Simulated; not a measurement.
# BaIn3O: a trial structure relaxed

The task: take a trial cell of BaIn3O to zero force and stress.

Program: an electronic-structure code. Level of theory: DFT PBE, scalar-relativistic, plane waves, PAW. These are calculated values, not measurements.

## Step 1: Starting point

The structure is cubic, space group Pm-3m (No. 221). Conventional cell: a = 4.705 Å, b = 4.705 Å, c = 4.705 Å, α = 90.00°, β = 90.00°, γ = 90.00°. Around Ba (site symmetry m-3m) lie 12 In at 3.33 Å. In (site symmetry 4/mmm) is surrounded by 2 O at 2.35 Å. Around O (site symmetry m-3m) lie 6 In at 2.35 Å.

Structure file:

```xyz
5
Lattice="4.7050 0.0000 0.0000 0.0000 4.7050 0.0000 0.0000 0.0000 4.7050" Properties=species:S:1:pos:R:3 pbc="T T T"
Ba    2.3525    2.3525    2.3525
In    2.3525    0.0000    0.0000
In    0.0000    2.3525    0.0000
In    0.0000    0.0000    2.3525
O     0.0000    0.0000    0.0000
```

Recipe of the guess: species swapped into a database cell of KFeF3 (Pm-3m, No. 221), with Ba on the K sites, O on the Fe sites and In on the F sites. Its size is a rough estimate.

## Step 2: A first look at the guess

input.yaml reads:

```yaml
crystal:
  lattice:
    - [4.70499537, 0.0, 0.0]
    - [0.0, 4.70499537, 0.0]
    - [0.0, 0.0, 4.70499537]
  atoms:
    - { symbol: Ba, position: [0.5, 0.5, 0.5] }
    - { symbol: In, position: [0.5, 0.0, 0.0] }
    - { symbol: In, position: [0.0, 0.5, 0.0] }
    - { symbol: In, position: [0.0, 0.0, 0.5] }
    - { symbol: O, position: [0.0, 0.0, 0.0] }
basis:
  ecutwfc: 420
kpoints:
  mp_grid: { grid: [4, 4, 4] }
hamiltonian:
  xc: pbe
scf:
  occupations: { method: gaussian, width: 0.1 }
  lower_state_search: "off"
output:
  forces: true
  stress: true
  eigenvalues: true
```

Command:

```sh
$ dft run input.yaml --threads 1 --pin off --max-ram 2048MiB --backend cpu --events-out ev --progress --plain --runs-dir out
```

Output, shortened:

```text
Warning: RAYON_NUM_THREADS=1 ignored (pool sized by the plan → 1); use --threads N
[...]
Pseudopotentials: kind: paw
Pseudopotential: Ba, paw, valence charge 10, recommended cutoff 420 eV (normal), Ba.paw
Pseudopotential: In, paw, valence charge 13, recommended cutoff 420 eV (normal), In.paw
Pseudopotential: O, paw, valence charge 6, recommended cutoff 420 eV (normal), O.paw
Functional definition: PBE
[...]
Crystal: 5 atoms, lattice volume = 104.154 Å³
Basis set: ecut = 420 eV, 2007 PW (Γ), exchange–correlation on 64×64×64 points (8 copies of the dense FFT grid, shifted against one another)
Bands: 33, of which v1, the nominal top of the filled ones, is band 28 counted from 1 (27 counted from 0)
Symmetry: 48 space group operations
[...]
SCF converged after 7 iterations
Free energy (F): -23308.380507 eV
[...]
E sigma→0 (E₀):  -23308.363305 eV
Entropy (-TS):   -0.034403 eV (-6.881 meV/atom)
Fermi energy:    12.123781 eV
[...]
--- Forces (eV/Å), atoms counted from 1 ---
  atom   1  Ba     0.00000000     0.00000000    -0.00000000
  atom   2  In     0.00000000    -0.00000000     0.00000000
  atom   3  In     0.00000000    -0.00000000    -0.00000000
  atom   4  In     0.00000000    -0.00000000     0.00000000
  atom   5  O     -0.00000000     0.00000000     0.00000000
[...]
--- Stress (GPa, compression-positive) ---
       19.458879      -0.000000       0.000000
       -0.000000      19.458879       0.000000
        0.000000       0.000000      19.458879
  P = ⅓ Tr σ = 19.4589 GPa (194.589 kbar)
--- Band table (eV; the first three rows and the last of 10) ---
[...]
```

Run time: 3 s. Hardware: 1 thread of Arm Neoverse V1, shared host; peak memory 0.36 GiB.

The probe gives pressure 19.5 GPa, largest force 0.00 eV/Å, gap on this mesh none (metal). A cheap, loose relaxation comes first.

## Step 3: Spin check on a coarse mesh

input.yaml, as its differences from that of step 2:

```diff
@@ -10,3 +10,3 @@
     - { symbol: In, position: [0.0, 0.0, 0.5] }
-    - { symbol: O, position: [0.0, 0.0, 0.0] }
+    - { symbol: O, position: [0.0, 0.0, 0.0], spin: 1.0 }
 basis:
@@ -24 +24,4 @@
   eigenvalues: true
+  populations: true
+magnetization:
+  spin_polarized: true
```

Command:

```sh
$ dft run input.yaml --threads 1 --pin off --max-ram 2048MiB --backend cpu --events-out ev --progress --plain --runs-dir out
```

Output, shortened:

```text
[...]
SCF converged after 28 iterations
Magnetization: 0.0084 μB (27.5042 up, 27.4958 down)
Absolute magnetization: 0.0084 μB (∫|ρ↑−ρ↓|, with the PAW one-centre terms)
Spin contamination: 0.0000 ħ² per cell (⟨S²⟩ above its minimum at these occupations)
[...]
       -0.000000      19.458904       0.000000
        0.000000       0.000000      19.458904
  P = ⅓ Tr σ = 19.4589 GPa (194.589 kbar)
--- Band table (eV; the first three rows and the last of 20) ---
[...]
--- Löwdin populations: 5 sites ---
  site symbol       q [e]    m [muB]
     0     Ba      8.1536     0.0003
     1     In     13.1765     0.0015
     2     In     13.1765     0.0015
     3     In     13.1765     0.0015
     4      O      6.7501     0.0030
  spilling = 0.010305 (of n_electrons = 55.000000)
```

It took 19 s on 1 thread of Arm Neoverse V1, shared host; peak memory 0.39 GiB.

By site:

```tsv
atom	Löwdin electrons
Ba1	8.15
In2	13.18
In3	13.18
In4	13.18
O5	6.75
```

The Löwdin counts miss 0.57 of the 55 electrons, which the atomic orbitals do not span, so they are no charges.

The same cell is solved with trial moments on O. The largest site moment that stays is 0.00 μB and the cell's total 0.01 μB. The workflow keeps spin only above 0.25 μB on a site, so the next run goes without spin.

## Step 4: A loose first relaxation

input.yaml, as its differences from that of step 3:

```diff
@@ -10,3 +10,3 @@
     - { symbol: In, position: [0.0, 0.0, 0.5] }
-    - { symbol: O, position: [0.0, 0.0, 0.0], spin: 1.0 }
+    - { symbol: O, position: [0.0, 0.0, 0.0] }
 basis:
@@ -24,4 +24,6 @@
   eigenvalues: true
-  populations: true
-magnetization:
-  spin_polarized: true
+relax:
+  adjacent_minimum: "off"
+  f_tol: 0.04
+  max_steps: 70
+  cell: { stress_tol: 0.4 }
```

Command:

```sh
$ dft run input.yaml --threads 1 --pin off --max-ram 2048MiB --backend cpu --events-out ev --progress --plain --runs-dir out
```

Output:

```text
Warning: RAYON_NUM_THREADS=1 ignored (pool sized by the plan → 1); use --threads N
Engine: dft, aarch64-unknown-linux-gnu
[... 5 set-up lines as earlier in the session ...]
  parameter kappa = 0.804
  parameter beta = 0.06672455060314922
  exchange = pbe_x(kappa = kappa, mu = beta*pi^2/3)
  correlation = pbe_c(beta = beta)
Crystal: 5 atoms, lattice volume = 104.154 Å³
Basis set: ecut = 420 eV, 2007 PW (Γ), exchange–correlation on 64×64×64 points (8 copies of the dense FFT grid, shifted against one another)
Bands: 33, of which v1, the nominal top of the filled ones, is band 28 counted from 1 (27 counted from 0)
[... 1 set-up line as earlier in the session ...]
Space group: Pm-3m (ITA 221), of the structure as read, at distance tolerance 4.7e-5 Å
k-points: 10 of 64
Non-local potential: Ba, projectors of the file, l = 0: 3, l = 1: 2, l = 2: 2, l = 3: 2
Non-local potential: In, projectors of the file, l = 0: 2, l = 1: 2, l = 2: 2, l = 3: 2
Non-local potential: O, projectors of the file, l = 0: 2, l = 1: 2, l = 2: 1
PAW form: soft (Blöchl's): semilocal exchange-correlation on the pseudo side does not see the compensation charge
PAW one-centre angular grid: Ba, 194 points (default); XC on 64 Gauss nodes
PAW one-centre angular grid: In, 590 points (default); XC on 64 Gauss nodes
PAW one-centre angular grid: O, 110 points (default); XC on 64 Gauss nodes
Initial density: superposition of atomic densities (neutral atoms: chi_scale 0, normalization atom), corrected by the library's trained network
Initial wavefunctions: pseudopotential atomic-orbital guess
Functional: x = pbe(κ = 0.804, μ = 0.2195149727645171), c = pbe(β = 0.06672455060314922)
SCF iter   1: F=—  HF=-23308.561816 eV  |F-HF|=—  |Δ(HF+E_count)|=         —  Δρ=2.91e-2  dr2=1.60e0  ethr=1.77e-3  ⟨swp⟩=7.9  Hψ=1717  notcnv=0
preconditioner: auto → Kerker (q_TF=auto, 2.453 Å⁻¹)  [metal: Δε(μ)=0.082 eV  Ē_g=13.557 eV  σ=0.100 eV  W_gap=0.39  n_scr=26 (ndim 8)  ℏωp=26.5 eV  f_vac=0.000  D(μ)=4.99/eV (n_scr^D=32)]
SCF iter   2: F=—  HF=-23308.425583 eV  |F-HF|=—  |Δ(HF+E_count)|=   1.36e-1  Δρ=1.05e-2  dr2=3.11e-1  ethr=1.77e-3  ⟨swp⟩=1.8  Hψ=427  notcnv=0
SCF iter   3: F=—  HF=-23308.385860 eV  |F-HF|=—  |Δ(HF+E_count)|=   3.97e-2  Δρ=2.97e-3  dr2=1.69e-2  ethr=5.66e-4  ⟨swp⟩=1.8  Hψ=347  notcnv=0  defer=2
SCF iter   4: F=—  HF=-23308.380642 eV  |F-HF|=—  |Δ(HF+E_count)|=   5.22e-3  Δρ=6.32e-4  dr2=4.59e-4  ethr=3.08e-5  ⟨swp⟩=2.0  Hψ=607  notcnv=0  defer=2
SCF iter   5: F=—  HF=-23308.380601 eV  |F-HF|=—  |Δ(HF+E_count)|=   4.08e-5  Δρ=1.58e-4  dr2=3.51e-5  ethr=8.34e-7  ⟨swp⟩=2.0  Hψ=374  notcnv=0  defer=2
SCF iter   6: F=—  HF=-23308.380507 eV  |F-HF|=—  |Δ(HF+E_count)|=   9.38e-5  Δρ=2.75e-5  dr2=1.13e-6  ethr=6.39e-8  ⟨swp⟩=2.0  Hψ=408  notcnv=0  defer=3
SCF iter   7: F=-23308.380507 eV  HF=-23308.380507 eV  |F-HF|=3.88e-8  |Δ(HF+E_count)|=   7.08e-8  Δρ=6.18e-6  dr2=5.83e-8  ethr=1.82e-10  ⟨swp⟩=8.7  Hψ=1818  notcnv=0
SCF 1 converged in 7 iterations: F = -23308.380507 eV  dr2 = 5.83e-8
relax step   1: F+E_penalty+E_count = -23308.38050710 eV  Δ(F+E_penalty+E_count) = +0.000e0 eV  max|allowed force component| = 2.495e-29 eV/Å  Δτ_max = 0.0000 Å  P = +19.459 GPa  Ω = 104.154 Å³  (7 SCF iters, dr2 threshold 1.00e-7 eV, accepted)
Crystal: 5 atoms, lattice volume = 120.142 Å³
Basis set: ecut = 420 eV, 2325 PW (Γ), exchange–correlation on 64×64×64 points (8 copies of the dense FFT grid, shifted against one another)
Initial density: handed on by an earlier stage of this run
Initial wavefunctions: those handed on with the density
iter 1 solved again at ethr=1.34e-3 eV; its pass at ethr=3.10e-3 eV (dr2=7.35e-1 eV) is discarded
SCF iter   1: F=—  HF=-23309.805877 eV  |F-HF|=—  |Δ(HF+E_count)|=         —  Δρ=1.34e-2  dr2=7.36e-1  ethr=1.34e-3  ⟨swp⟩=1.0  Hψ=2172  notcnv=0
preconditioner: auto → Resta (q_TF=auto, 2.395 Å⁻¹)  ε∞=4.3  [insulator: Δε(μ)=0.392 eV  Ē_g=13.535 eV  σ=0.100 eV  W_gap=0.52  n_scr=26 (ndim 8)  ℏωp=24.7 eV  f_vac=0.000  D(μ)=6.44/eV (n_scr^D=56)  ε∞_Penn≈4.3]
SCF iter   2: F=—  HF=-23309.656464 eV  |F-HF|=—  |Δ(HF+E_count)|=   1.49e-1  Δρ=5.89e-3  dr2=1.91e-1  ethr=1.34e-3  ⟨swp⟩=3.0  Hψ=461  notcnv=0
SCF iter   3: F=—  HF=-23309.602667 eV  |F-HF|=—  |Δ(HF+E_count)|=   5.38e-2  Δρ=4.44e-3  dr2=2.88e-2  ethr=3.47e-4  ⟨swp⟩=3.1  Hψ=673  notcnv=0  defer=4
SCF iter   4: F=—  HF=-23309.602654 eV  |F-HF|=—  |Δ(HF+E_count)|=   1.30e-5  Δρ=3.05e-3  dr2=1.93e-2  ethr=5.24e-5  ⟨swp⟩=2.0  Hψ=482  notcnv=0  defer=4
SCF iter   5: F=—  HF=-23309.600955 eV  |F-HF|=—  |Δ(HF+E_count)|=   1.70e-3  Δρ=1.78e-3  dr2=7.36e-3  ethr=3.51e-5  ⟨swp⟩=1.0  Hψ=324  notcnv=0  defer=4
SCF iter   6: F=—  HF=-23309.600111 eV  |F-HF|=—  |Δ(HF+E_count)|=   8.44e-4  Δρ=3.10e-4  dr2=2.47e-4  ethr=1.34e-5  ⟨swp⟩=1.8  Hψ=344  notcnv=0  defer=4
SCF iter   7: F=—  HF=-23309.600198 eV  |F-HF|=—  |Δ(HF+E_count)|=   8.77e-5  Δρ=5.05e-5  dr2=6.59e-6  ethr=4.49e-7  ⟨swp⟩=2.1  Hψ=495  notcnv=0  defer=4
SCF iter   8: F=-23309.600198 eV  HF=-23309.600198 eV  |F-HF|=1.15e-7  |Δ(HF+E_count)|=   4.24e-7  Δρ=8.46e-6  dr2=1.31e-7  ethr=9.09e-10  ⟨swp⟩=7.6  Hψ=1997  notcnv=0
SCF 2 converged in 8 iterations: F = -23309.600198 eV  dr2 = 1.31e-7
relax step   2: F+E_penalty+E_count = -23309.60019795 eV  Δ(F+E_penalty+E_count) = -1.220e0 eV  max|allowed force component| = 5.901e-29 eV/Å  Δτ_max = 0.0000 Å  P = +6.627 GPa  Ω = 120.142 Å³  energy of the carried Pulay correction = -1.379e-2 eV  (8 SCF iters, dr2 threshold 5.00e-7 eV, accepted)
Crystal: 5 atoms, lattice volume = 130.459 Å³
Basis set: ecut = 420 eV, 2517 PW (Γ), exchange–correlation on 64×64×64 points (8 copies of the dense FFT grid, shifted against one another)
iter 1 solved again at ethr=4.68e-4 eV; its pass at ethr=3.10e-3 eV (dr2=2.57e-1 eV) is discarded
SCF iter   1: F=—  HF=-23309.913410 eV  |F-HF|=—  |Δ(HF+E_count)|=         —  Δρ=7.97e-3  dr2=2.58e-1  ethr=4.68e-4  ⟨swp⟩=1.2  Hψ=2100  notcnv=0
preconditioner: auto → Kerker (q_TF=auto, 2.363 Å⁻¹)  [metal: Δε(μ)=0.020 eV  Ē_g=13.200 eV  σ=0.100 eV  W_gap=0.11  n_scr=26 (ndim 8)  ℏωp=23.7 eV  f_vac=0.000  D(μ)=6.01/eV (n_scr^D=56)]
SCF iter   2: F=—  HF=-23309.877493 eV  |F-HF|=—  |Δ(HF+E_count)|=   3.59e-2  Δρ=6.25e-3  dr2=7.15e-2  ethr=4.68e-4  ⟨swp⟩=2.4  Hψ=533  notcnv=0
preconditioner: auto → Resta (q_TF=auto, 2.363 Å⁻¹)  ε∞=4.2  [insulator: Δε(μ)=0.407 eV  Ē_g=13.144 eV  σ=0.100 eV  W_gap=0.53  n_scr=26 (ndim 8)  ℏωp=23.7 eV  f_vac=0.000  D(μ)=6.89/eV (n_scr^D=80)  ε∞_Penn≈4.2]
SCF iter   3: F=—  HF=-23309.858025 eV  |F-HF|=—  |Δ(HF+E_count)|=   1.95e-2  Δρ=2.91e-3  dr2=2.36e-2  ethr=1.30e-4  ⟨swp⟩=2.2  Hψ=516  notcnv=0
SCF iter   4: F=—  HF=-23309.850059 eV  |F-HF|=—  |Δ(HF+E_count)|=   7.97e-3  Δρ=5.97e-4  dr2=6.24e-4  ethr=4.29e-5  ⟨swp⟩=2.4  Hψ=618  notcnv=0
SCF iter   5: F=—  HF=-23309.850032 eV  |F-HF|=—  |Δ(HF+E_count)|=   2.67e-5  Δρ=1.92e-4  dr2=1.27e-4  ethr=1.14e-6  ⟨swp⟩=2.1  Hψ=528  notcnv=0
SCF iter   6: F=—  HF=-23309.850372 eV  |F-HF|=—  |Δ(HF+E_count)|=   3.40e-4  Δρ=4.26e-5  dr2=6.66e-6  ethr=2.31e-7  ⟨swp⟩=1.9  Hψ=448  notcnv=0
SCF iter   7: F=-23309.850370 eV  HF=-23309.850371 eV  |F-HF|=2.87e-8  |Δ(HF+E_count)|=   1.33e-6  Δρ=6.35e-6  dr2=1.08e-7  ethr=9.09e-10  ⟨swp⟩=8.0  Hψ=2082  notcnv=0
SCF 3 converged in 7 iterations: F = -23309.850370 eV  dr2 = 1.08e-7
relax step   3: F+E_penalty+E_count = -23309.85037048 eV  Δ(F+E_penalty+E_count) = -2.502e-1 eV  max|allowed force component| = 2.624e-29 eV/Å  Δτ_max = 0.0000 Å  P = +1.692 GPa  Ω = 130.459 Å³  energy of the carried Pulay correction = -2.171e-2 eV  (7 SCF iters, dr2 threshold 5.00e-7 eV, accepted)
[... 12 lines left out ...]
relax step   4: F+E_penalty+E_count = -23309.87063731 eV  Δ(F+E_penalty+E_count) = -2.027e-2 eV  max|allowed force component| = 8.401e-30 eV/Å  Δτ_max = 0.0000 Å  P = +0.213 GPa  Ω = 134.413 Å³  energy of the carried Pulay correction = -2.456e-2 eV  (7 SCF iters, dr2 threshold 5.00e-7 eV, accepted)
[... 11 lines left out ...]
relax step   5: F+E_penalty+E_count = -23309.94604295 eV  Δ(F+E_penalty+E_count) = -7.541e-2 eV  max|allowed force component| = 6.771e-30 eV/Å  Δτ_max = 0.0000 Å  P = +0.923 GPa  Ω = 134.413 Å³  stress off target by 9.23e-1 GPa  SCF on the basis re-selected at this cell (its energy is not comparable with the rows above)  (6 SCF iters)
[... 12 lines left out ...]
relax step   6: F+E_penalty+E_count = -23309.95280427 eV  Δ(F+E_penalty+E_count) = -6.761e-3 eV  max|allowed force component| = 8.257e-30 eV/Å  Δτ_max = 0.0000 Å  P = +0.174 GPa  Ω = 136.979 Å³  energy of the carried Pulay correction = -1.920e-3 eV  (6 SCF iters, dr2 threshold 5.00e-7 eV, accepted)
iter 1 solved again at ethr=3.28e-7 eV; its pass at ethr=3.10e-3 eV (dr2=1.81e-4 eV) is discarded
SCF iter   1: F=—  HF=-23309.954830 eV  |F-HF|=—  |Δ(HF+E_count)|=         —  Δρ=7.90e-5  dr2=1.01e-6  ethr=3.28e-7  ⟨swp⟩=2.7  Hψ=2449  notcnv=0
preconditioner: auto → Resta (q_TF=auto, 2.343 Å⁻¹)  ε∞=4.2  [insulator: Δε(μ)=0.422 eV  Ē_g=12.950 eV  σ=0.100 eV  W_gap=0.55  n_scr=26 (ndim 8)  ℏωp=23.1 eV  f_vac=0.000  D(μ)=6.79/eV (n_scr^D=80)  ε∞_Penn≈4.2]
SCF iter   2: F=—  HF=-23309.954737 eV  |F-HF|=—  |Δ(HF+E_count)|=   9.34e-5  Δρ=3.89e-5  dr2=2.22e-7  ethr=1.83e-9  ⟨swp⟩=2.0  Hψ=602  notcnv=0
SCF iter   3: F=—  HF=-23309.954743 eV  |F-HF|=—  |Δ(HF+E_count)|=   6.08e-6  Δρ=5.46e-6  dr2=7.44e-9  ethr=4.04e-10  ⟨swp⟩=2.0  Hψ=590  notcnv=0
iter 4 did not close the SCF: its close was put off for the readings that it lacked (scf_convergence_deferred on its scf_iter line)
SCF iter   4: F=-23309.954743 eV  HF=-23309.954743 eV  |F-HF|=6.91e-11  |Δ(HF+E_count)|=   9.70e-8  Δρ=3.65e-7  dr2=1.11e-10  ethr=1.35e-11  ⟨swp⟩=2.0  Hψ=595  notcnv=0
iter 5 did not close the SCF: its close was put off for the readings that it lacked (scf_convergence_deferred on its scf_iter line)
SCF iter   5: F=-23309.954743 eV  HF=-23309.954743 eV  |F-HF|=1.09e-11  |Δ(HF+E_count)|=  9.82e-11  Δρ=8.26e-8  dr2=1.08e-11  ethr=1.00e-12  ⟨swp⟩=1.8  Hψ=342  notcnv=0
SCF iter   6: F=-23309.954743 eV  HF=-23309.954743 eV  |F-HF|=7.28e-12  |Δ(HF+E_count)|=  3.64e-12  Δρ=2.48e-8  dr2=9.15e-13  ethr=1.00e-12  ⟨swp⟩=2.0  Hψ=907  notcnv=0
SCF 7 converged in 6 iterations: F = -23309.954743 eV  dr2 = 9.15e-13
relax step   7: F+E_penalty+E_count = -23309.95474280 eV  Δ(F+E_penalty+E_count) = -1.939e-3 eV  max|allowed force component| = 1.670e-30 eV/Å  Δτ_max = 0.0000 Å  P = +0.177 GPa  Ω = 136.979 Å³  stress off target by 1.77e-1 GPa  SCF on the basis re-selected at this cell (its energy is not comparable with the rows above)  (6 SCF iters)
basis re-selected at this cell: Δ(F+E_penalty+E_count) = -1.939e-3 eV, ΔP = +0.003 GPa vs the last step (what re-selecting the basis moved, of the pressure what is left beyond the Pulay correction that the steps carried, after the strain that the cell walked since its last selection, with what the two solves' SCF thresholds leave and, on support functions, any second-order correction that the steps lacked; it is no measure of the basis error at this ecutwfc). This SCF's stress stands 1.77e-1 GPa from its target on what of the cell is left free (relax.cell.stress_tol is 4.00e-1 GPa) and its largest allowed force component is 1.67e-30 eV/Å (relax.f_tol is 4.00e-2 eV/Å): within both
SCF converged after 6 iterations
Free energy (F): -23309.954743 eV
Harris-Foulkes:  -23309.954743 eV  (|F-HF|=7.28e-12)
Internal energy: -23309.920769 eV  (E = F + TS)
E sigma→0 (E₀):  -23309.937756 eV
Entropy (-TS):   -0.033973 eV (-6.795 meV/atom)
Fermi energy:    8.435976 eV
--- Per-component energies (eV) ---
  E_band       = -161.769410
  E_kinetic    = 1062.991788
  E_local      = -4354.641510  (includes V_loc(G=0)·N_el)
  E_nonlocal   = 1204.070026
  E_hartree    = 1709.814215
  E_xc         = -888.499940
  E_vxc        = -527.724640  (∫ρ·V_xc dr)
  E_paw        = -17838.811506  (= ΣΔE_a)
  E_vpaw       = -966.095968  (= ΣTr[D̂ρ^β])
  E_aug_tail   = 0.002396  (compensation charges beyond the density's cutoff)
  E_ewald      = -4204.846240
  E_smearing   = -0.033973  (= −TS)
  E_closure    = 0.000000  (closes the sum)
  Σ components = -23309.954743   (vs F -23309.954743, Δ=0.00e0)
--- Forces (eV/Å), atoms counted from 1 ---
  atom   1  Ba     0.00000000    -0.00000000     0.00000000
  atom   2  In     0.00000000    -0.00000000     0.00000000
  atom   3  In    -0.00000000    -0.00000000    -0.00000000
  atom   4  In     0.00000000    -0.00000000     0.00000000
  atom   5  O      0.00000000    -0.00000000     0.00000000
  max |Σ_I F_I| component: 5.19e-30 eV/Å
--- Stress (GPa, compression-positive) ---
        0.176602       0.000000      -0.000000
        0.000000       0.176602      -0.000000
       -0.000000      -0.000000       0.176602
  P = ⅓ Tr σ = 0.1766 GPa (1.766 kbar)
--- Band table (eV; the first three rows and the last of 10) ---
  k-point 0: bands = ["-19.3368", "-8.4239", "-5.6507", "-5.6507", "-5.6507", "-5.6376", "-5.6376", "-5.5778", "-5.5778", "-5.5778", "-5.4924", "-5.4126", "-5.4126", "-5.3855", "-5.3855", "-5.3855", "-5.1539", "-4.6086", "-4.6086", "-4.6086", "2.3428", "5.1326", "5.1326", "5.1326", "5.6003", "5.6003", "10.0942", "10.0942", "10.0942", "11.4429", "11.4429", "11.4429", "11.5165"]
  k-point 1: bands = ["-19.3353", "-8.3761", "-5.6627", "-5.6627", "-5.6403", "-5.6400", "-5.6180", "-5.5884", "-5.5662", "-5.5662", "-5.5088", "-5.4471", "-5.4224", "-5.4224", "-5.4119", "-5.3855", "-5.2489", "-4.5939", "-4.5615", "-4.5615", "2.4794", "4.1320", "5.1896", "5.1896", "5.8431", "7.0953", "9.3394", "9.6184", "9.6184", "9.7508", "10.4502", "10.4502", "11.5885"]
  k-point 2: bands = ["-19.3338", "-8.3260", "-5.6826", "-5.6826", "-5.6449", "-5.6164", "-5.6119", "-5.5881", "-5.5356", "-5.5060", "-5.5060", "-5.4972", "-5.4972", "-5.4864", "-5.4111", "-5.3855", "-5.3329", "-4.5853", "-4.5170", "-4.5170", "2.5905", "3.7875", "5.2467", "5.2467", "6.2091", "7.6862", "8.2771", "9.2259", "9.2259", "10.2229", "10.2229", "10.5056", "11.6683"]
  k-point 9: bands = ["-19.3293", "-8.1072", "-5.6725", "-5.6153", "-5.6153", "-5.6153", "-5.5846", "-5.5846", "-5.5773", "-5.5773", "-5.5773", "-5.4557", "-5.4557", "-5.4557", "-5.4302", "-5.4302", "-5.4302", "-4.6804", "-4.6804", "-4.6804", "3.2906", "3.2906", "3.2906", "7.7130", "7.7130", "7.7130", "8.1772", "8.1772", "8.1772", "9.3975", "11.9004", "12.6591", "12.6591"]
--- Relaxed structure (5 steps of the walk, 5 accepted, 2 SCFs on fresh bases) ---
  F+E_penalty+E_count = -23309.95474280 eV   max|allowed force component| = 1.670e-30 eV/Å   (the final SCF, on the basis selected at the relaxed cell)
  cell:  # Å, volume = 136.9792 Å³
    - [5.1548755445680685, -2.2689862157312122e-33, -1.1555579666323415e-33]
    - [-2.1405908861053963e-33, 5.1548755445680685, -1.2839532962581572e-34]
    - [-1.0271626370065257e-33, -1.2839532962581572e-34, 5.1548755445680685]
  atoms:
    - { symbol: Ba, position: [0.5, 0.5, 0.5] }
    - { symbol: In, position: [0.5, 1.412426766991537e-37, 1.4923754510787668e-37] }
    - { symbol: In, position: [-5.969501805822934e-37, 0.5, -6.395894791756046e-38] }
    - { symbol: In, position: [-1.7055719437940296e-37, 1.1006268954004804e-36, 0.5] }
    - { symbol: O, position: [-1.7162317687641636e-36, -1.918768438345788e-37, -2.7715544090576466e-37] }
```

Run time: 23 s. Hardware: 1 thread of Arm Neoverse V1, shared host; peak memory 0.39 GiB.

Relaxation path:

| step | energy from step 1 (eV/cell) | largest force component (eV/Å) | pressure (GPa) | volume (Å³) |
| --- | --- | --- | --- | --- |
| 1 | 0.0000 | 0.0000 | 19.46 | 104.15 |
| 2 | -1.2197 | 0.0000 | 6.63 | 120.14 |
| 3 | -1.4699 | 0.0000 | 1.69 | 130.46 |
| 4 | -1.4901 | 0.0000 | 0.21 | 134.41 |
| 5 | -1.5655 | 0.0000 | 0.92 | 134.41 |
| 6 | -1.5723 | 0.0000 | 0.17 | 136.98 |
| 7 | -1.5742 | 0.0000 | 0.18 | 136.98 |

Step 1 is the start. Steps 5, 7 each repeat the geometry before them on a plane-wave basis chosen anew, so the energy can jump there without any move.

|  | before | after | change |
| --- | --- | --- | --- |
| a (Å) | 4.705 | 5.155 | +9.6 % |
| b (Å) | 4.705 | 5.155 | +9.6 % |
| c (Å) | 4.705 | 5.155 | +9.6 % |
| volume (Å³/atom) | 20.83 | 27.40 | +31.5 % |
| shortest distance (Å) | 2.352 | 2.577 | +9.6 % |
| space group (0.01 Å) | Pm-3m | Pm-3m | same |

The run keeps the 48 symmetry operations of the start, so it could not have lowered the symmetry.

[end of part 1 of 2]
